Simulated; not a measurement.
Run this with the program through its Python package and show what comes out.

Script `run_bde.py`:
```python
'''X-H bond energies of CH3F2ISn without relaxation.'''

from dataclasses import dataclass

import dft as az


@dataclass(frozen=True)
class Options:
    basis_set: str = 'def2-SVP'
    method: str = 'MP2'


settings = Options()


def single_point(molecule, charge=0, unpaired=0):
    calc = molecule.calculation().basis(gaussian=settings.basis_set).correlation(settings.method)
    if charge:
        calc = calc.charge(charge)
    if unpaired:
        calc = calc.spin('collinear', total=unpaired)
    return calc.run().report['free_energy_ev']

def without(molecule, index):
    rest = az.Crystal.molecule()
    for i, site in enumerate(molecule.cartesian_sites):
        if i != index:
            rest = rest.atom(site.symbol, site.position_ang)
    return rest


def main() -> None:
    geometry_ang = [
        ('F', (-1.7688, 1.4803, -0.4679)),
        ('Sn', (-0.3387, 0.8119, 0.5551)),
        ('C', (0.3462, -0.9827, -0.3785)),
        ('F', (-0.5699, -1.9005, -0.4217)),
        ('I', (1.0519, -0.5577, -2.3586)),
        ('H', (-0.874, 0.4762, 2.182)),
        ('H', (0.9869, 1.9936, 0.6102)),
        ('H', (1.2587, -1.3781, 0.2237)),
    ]
    system = az.Crystal.molecule()
    for symbol, xyz in geometry_ang:
        system = system.atom(symbol, xyz)

    whole = single_point(system, 0)
    hydrogen = single_point(az.Crystal.molecule().atom('H', (0, 0, 0)), 0, 1)
    print(f'E(molecule) = {whole:.5f} eV, E(H) = {hydrogen:.5f} eV')
    for index in [6, 7]:
        radical = single_point(without(system, index), 0, 1)
        print(f'H{index}: homolysis {23.060548 * (radical + hydrogen - whole):.1f} kcal/mol')


if __name__ == '__main__':
    main()
```

```console
$ python run_bde.py
E(molecule) = -20381.26728 eV, E(H) = -13.58606 eV
H6: homolysis 73.1 kcal/mol
H7: homolysis 95.4 kcal/mol
```

Reading the output:
- Total energies depend on the basis set; only differences at equal settings carry meaning.
- The geometry is a force-field or estimated start, not a minimum of this method, and the basis set is short of its limit. All parts are taken at fixed geometry, without zero-point energy.
- def2 sets replace the cores of elements past krypton by effective core potentials.
- The spin-orbit lowering of heavy atoms is left out.
- Run time: 10 s on 1 thread of Arm Neoverse V2 (shared host), peak memory 0.38 GiB.
